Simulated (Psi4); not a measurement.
**SnNH4Cl (SMILES [NH2][SnH2][Cl]) at B2PLYP/def2-QZVP (density fitting, core potential, density fitting for correlation, sweep point 5)**

Aim: the vertical ionisation energy of SnNH4Cl at B2PLYP/def2-QZVP (density fitting, core potential, density fitting for correlation, sweep point 5), from 2 runs. 

The results are computed with Psi4 1.11.

## (1) The structure to begin with

The species is SnNH4Cl (7 atoms), meant as a singlet with charge 0. SMILES: `[NH2][SnH2][Cl]`. The coordinates come from a PBE0-D4/def2-TZVP relaxation. This is one conformer, not always the lowest.

Bond lengths: N1–Sn2 2.002 Å, Sn2–Cl3 2.335 Å, N1–H4 1.009 Å, N1–H5 1.009 Å, Sn2–H6 1.700 Å, Sn2–H7 1.700 Å. Angles: N1–Sn2–Cl3 106.6°, N1–Sn2–H6 110.9°, N1–Sn2–H7 110.9°, Cl3–Sn2–H6 105.3°, Cl3–Sn2–H7 105.3°, Sn2–N1–H4 116.4°, Sn2–N1–H5 116.4°, H6–Sn2–H7 117.0°, H4–N1–H5 109.9°.

## (2) A single-point energy at B2PLYP/def2-QZVP (density fitting, core potential, density fitting for correlation, sweep point 5)

File input.inp:

```
memory 1.6 GB

molecule {
  0 1
  N     -0.972800    -0.020100    -0.835200
  Sn     0.562300     0.041400     0.449100
  Cl     0.846400    -2.133500     1.251000
  H     -1.803500     0.485500    -0.566500
  H     -0.756400     0.165200    -1.803000
  H      0.172800     0.976800     1.814600
  H      2.012400     0.416800    -0.355700
  units angstrom
  symmetry c1
}

set {
  reference            rks
  puream               true
  scf_type             df
  dft_radial_points    99
  dft_spherical_points 590
  num_frozen_docc      10
}

e = energy("b2plyp/def2-QZVP")
print_variables()
```

Launch:

```console
psi4 input.inp input.out -n 1
```

input.out:

```text
[...]
    !!!  WARNING: ECP capability is in beta. Please check occupations closely.  !!!
[...]
  Running in c1 symmetry.
[...]
  Nuclear repulsion =  186.923705781262044
[...]
  Multiplicity = 1
[...]
  Nalpha       = 25
  Nbeta        = 25
[...]
    Number of basis functions: 329
[...]
   @DF-RKS iter   1:  -730.75220479346490   -1.28536e+00   2.90641e-03 DIIS/ADIIS
[...]
   @DF-RKS iter   8:  -731.12878447563116   -2.08165e-07   3.91355e-07 DIIS
[...]
    Orbital Energies [Eh]
    ---------------------
    Doubly Occupied:
       1A   -102.879890     2A    -14.827613     3A     -9.885271
       4A     -7.523735     5A     -7.520455     6A     -7.520411
       7A     -5.443010     8A     -3.722967     9A     -3.719907
      10A     -3.719776    11A     -1.181715    12A     -1.178175
      13A     -1.175232    14A     -1.171076    15A     -1.170031
      16A     -0.956605    17A     -0.898270    18A     -0.591945
      19A     -0.560559    20A     -0.444907    21A     -0.414290
      22A     -0.410158    23A     -0.363154    24A     -0.356904
      25A     -0.329506
[...]
  @DF-RKS Final Energy:  -731.12878447563116
   => Energetics <=
    Nuclear Repulsion Energy =            186.9237057812620435
    One-Electron Energy =               -1461.5415353512271395
    Two-Electron Energy =                 569.6991485913708857
    DFT Exchange-Correlation Energy =     -26.2101034970368900
    Empirical Dispersion Energy =           0.0000000000000000
    VV10 Nonlocal Energy =                  0.0000000000000000
    Total Energy =                       -731.1287844756311642
[...]
 Multipole Moments:
 ------------------------------------------------------------------------------------
     Multipole            Electronic (a.u.)      Nuclear  (a.u.)        Total (a.u.)
 ------------------------------------------------------------------------------------
 L = 1.  Multiply by 2.5417464519 to convert [e a0] to [Debye]
 Dipole X            :          8.2235686           -8.3750827           -0.1515141
 Dipole Y            :         27.4739106          -26.1362595            1.3376511
 Dipole Z            :         -0.1260275           -0.3481298           -0.4741573
 Magnitude           :                                                    1.4272674
[...]
```

Run time: 36 s. Hardware: 1 thread of Intel Xeon 6975P-C (Granite Rapids), shared host; peak memory 1.6 GiB.

## (3) The doublet cation at the same level

File calc.in:

```
memory 1600 mb

molecule {
  1 2
  N     -0.972800    -0.020100    -0.835200
  Sn     0.562300     0.041400     0.449100
  Cl     0.846400    -2.133500     1.251000
  H     -1.803500     0.485500    -0.566500
  H     -0.756400     0.165200    -1.803000
  H      0.172800     0.976800     1.814600
  H      2.012400     0.416800    -0.355700
  symmetry c1
}

set globals {
  basis                def2-QZVP
  reference            uks
  puream               true
  scf_type             df
  dft_radial_points    99
  dft_spherical_points 590
  num_frozen_docc      10
  maxiter              100
}

energy_value, wavefunction = energy("b2plyp", return_wfn=True)
print_variables()
```

Launch:

```console
psi4 -n 1 calc.in calc.out
```

calc.out:

```text
[...]
    !!!  WARNING: ECP capability is in beta. Please check occupations closely.  !!!
[...]
  Running in c1 symmetry.
[...]
  Nuclear repulsion =  186.923705781262044
[...]
  Multiplicity = 2
[...]
  Nalpha       = 25
  Nbeta        = 24
[...]
    Number of basis functions: 329
[...]
   @DF-UKS iter   1:  -730.37859890668528   -9.11754e-01   2.81892e-03 DIIS/ADIIS
[...]
   @DF-UKS iter  11:  -730.73822294946285   -8.54977e-07   8.43583e-07 DIIS
[...]
   @S^2 Observed:                7.609333100E-01
[...]
    Orbital Energies [Eh]
    ---------------------
    Alpha Occupied:
       1A   -103.231816     2A    -14.999225     3A    -10.233364
       4A     -7.885275     5A     -7.866693     6A     -7.863930
       7A     -5.653813     8A     -3.936163     9A     -3.930216
      10A     -3.928120    11A     -1.396327    12A     -1.387193
      13A     -1.387118    14A     -1.380838    15A     -1.378870
      16A     -1.238474    17A     -1.122475    18A     -0.813516
      19A     -0.737659    20A     -0.722856    21A     -0.685108
      22A     -0.681046    23A     -0.614463    24A     -0.606253
      25A     -0.501790
    Alpha Virtual:
[...]
  @DF-UKS Final Energy:  -730.73822294946285
   => Energetics <=
    Nuclear Repulsion Energy =            186.9237057812620435
    One-Electron Energy =               -1449.3595571326090976
    Two-Electron Energy =                 557.7519713530480203
    DFT Exchange-Correlation Energy =     -26.0543429511637896
    Empirical Dispersion Energy =           0.0000000000000000
    VV10 Nonlocal Energy =                  0.0000000000000000
    Total Energy =                       -730.7382229494628518
  UHF NO Occupations:
  HONO-2 :   23  A 1.9980892
  HONO-1 :   24  A 1.9977882
[...]
 Multipole Moments:
 ------------------------------------------------------------------------------------
     Multipole            Electronic (a.u.)      Nuclear  (a.u.)        Total (a.u.)
 ------------------------------------------------------------------------------------
 L = 1.  Multiply by 2.5417464519 to convert [e a0] to [Debye]
 Dipole X            :          8.6320177           -8.3750827            0.2569350
 Dipole Y            :         25.9815988          -26.1362595           -0.1546607
 Dipole Z            :          0.6041938           -0.3481298            0.2560639
 Magnitude           :                                                    0.3943403
[...]
```

Wall time 79 s (1 thread of Intel Xeon 6975P-C (Granite Rapids), shared host); peak memory 1.6 GiB.

## (4) Results

At B2PLYP/def2-QZVP (density fitting, core potential, density fitting for correlation, sweep point 5), 10 core orbitals frozen:

| quantity | value |
| --- | --- |
| singlet SnNH4Cl: total energy | -731.44412 Eh |
| singlet SnNH4Cl: HOMO energy (SCF part's orbitals) | -8.97 eV |
| singlet SnNH4Cl: LUMO energy (SCF part's orbitals) | 0.44 eV |
| singlet SnNH4Cl: HOMO–LUMO gap (SCF part's orbitals) | 9.41 eV |
| doublet cation: total energy | -731.04323 Eh |
| doublet cation: HOMO energy (SCF part's orbitals) (highest over α and β) | -13.64 eV |
| doublet cation: LUMO energy (SCF part's orbitals) (lowest over α and β) | -11.58 eV |
| doublet cation: ⟨S²⟩ | 0.761 |
| vertical ionisation energy (to the doublet cation) | 10.909 eV |

In words: Removing an electron at fixed nuclei costs 10.91 eV (252 kcal/mol). −ε(HOMO) before ionisation, 8.97 eV, is 1.94 eV below this ionisation energy.
